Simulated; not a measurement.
# SnF4 (SMILES [F][Sn]([F])([F])[F]) at PBE-QIDH/def2-SVP (core potential)

Aim: the electronic atomisation energy of SnF4 at PBE-QIDH/def2-SVP (core potential), from 3 runs. 

The results are computed with an electronic-structure code.

48 further runs of the same task are left out: 21 that didn't finish, 27 set aside as unsound or not needed. Runs told in other sessions of the task aren't counted.

## Step 1: The molecule

The species is SnF4 (5 atoms), meant as a singlet with charge 0. SMILES: `[F][Sn]([F])([F])[F]`. The coordinates come from a PBE0-D4/def2-TZVP relaxation.

Bond lengths: F1–Sn2 1.876 Å, Sn2–F3 1.876 Å, Sn2–F4 1.876 Å, Sn2–F5 1.876 Å. Angles: F1–Sn2–F3 109.5°, F1–Sn2–F4 109.5°, F1–Sn2–F5 109.5°, F3–Sn2–F4 109.5°, F3–Sn2–F5 109.5°, F4–Sn2–F5 109.5°.

## Step 2: The energy at PBE-QIDH/def2-SVP (core potential)

input.yaml

```yaml
basis:
  gaussian: {orbitals: def2-SVP}
crystal:
  periodic: [false, false, false]
  atoms:
    - {symbol: F, position_ang: [0.130300, -0.871400, 1.656700]}
    - {symbol: Sn, position_ang: [0.009900, -0.014700, -0.008300]}
    - {symbol: F, position_ang: [-1.285400, 1.340000, 0.078100]}
    - {symbol: F, position_ang: [-0.477600, -1.263800, -1.320800]}
    - {symbol: F, position_ang: [1.672500, 0.736200, -0.447200]}
hamiltonian: {xc: {name: PBE-QIDH}}
correlation: {frozen_orbitals: {F: 1, Sn: 4}}
accuracy: high
output: {orbitals: {seedname: orbitals}}
```

Started as:

```sh
$ dft run input.yaml --threads 1 --pin off --max-ram 3480MiB --events-out events.jsonl --progress --plain --runs-dir runs
```

What it wrote:

```text
Warning: RAYON_NUM_THREADS=1 ignored (pool sized by the plan → 1); use --threads N
Functional definition: PBE-QIDH
  name "PBE-QIDH"
  parameter a = 3^(-1/3)
  parameter c = 1/3
  exchange = (1 - a)*pbe_x + a*exact_x
  correlation = (1 - c)*pbe_c + c*(mp2_os + mp2_ss)
1743 factors; integrals over basis functions are off by at most 3.2e-9 eV
mean field evaluation 1: about -16657.3248 eV, gradient 5.4e1 eV
mean field evaluation 2: about -16657.4826 eV, gradient 5.4e1 eV
mean field evaluation 4: about -16662.3152 eV, gradient 1.3e0 eV
mean field evaluation 8: about -16662.3493 eV, gradient 6.6e-2 eV
mean field evaluation 16: about -16662.3493 eV, gradient 3.8e-5 eV
mean field -16662.34930008 eV, -612.3300426318 hartree, gradient 2.5e-8 eV, S^2 0.000000; 0 other end points of the search recorded, 0 dependent functions left out
8 core orbitals not correlated: weight in the atoms' cores, before any rotation towards them, 1.000 or more for the frozen orbitals, at most 0.000 for the correlated occupied ones
reference -16662.34930132 eV, -612.3300426776 hartree; 21, 21 occupied and 53, 53 virtual orbitals, 1743 factors
second order -26.28449973 eV of doubles, -0.00000000 eV of singles
Total energy: -16671.11080123 eV, -612.6520218604 hartree
```

It took 11 s on 1 thread of Arm Neoverse V1, shared host; peak memory 0.27 GiB.

## Step 3: The F atom at the same level

run.yaml

```yaml
crystal:
  periodic: [false, false, false]
  atoms:
    - symbol: F
      position_ang: [0.000000, 0.000000, 0.000000]
basis:
  gaussian:
    orbitals: def2-SVP
magnetization:
  spin_polarized: true
  initial_magnetization: 1
hamiltonian:
  xc: {name: PBE-QIDH}
accuracy: high
correlation:
  frozen_orbitals: {F: 1}
```

Run the same way, it converges to -99.51840 Eh (log not shown).

## Step 4: The Sn atom, same level

input.yaml

```yaml
crystal:
  periodic: [false, false, false]
  atoms:
    - {symbol: Sn, position_ang: [0.000000, 0.000000, 0.000000]}
basis:
  gaussian:
    orbitals: def2-SVP
magnetization:
  spin_polarized: true
  initial_magnetization: 2
hamiltonian:
  xc: {name: PBE-QIDH}
correlation:
  frozen_orbitals: {Sn: 4}
accuracy: high
```

Run the same way, it converges to -213.97825 Eh (log not shown).

## Step 5: What came out

Level: PBE-QIDH/def2-SVP (core potential), 8 core orbitals frozen.

| quantity | value |
| --- | --- |
| molecule: total energy | -612.65202 Eh |
| molecule: HOMO energy (SCF part's orbitals) | -15.76 eV |
| molecule: LUMO energy (SCF part's orbitals) | -1.41 eV |
| molecule: HOMO–LUMO gap (SCF part's orbitals) | 14.35 eV |
| F atom: total energy | -99.51840 Eh |
| F atom: ⟨S²⟩ | 0.752 |
| Sn atom: total energy | -213.97825 Eh |
| Sn atom: ⟨S²⟩ | 2.006 |
| electronic atomisation energy | 16.331 eV |

What this shows: Taking the molecule apart into free atoms costs 16.33 eV (1576 kJ/mol), before zero-point energy and without spin-orbit coupling.
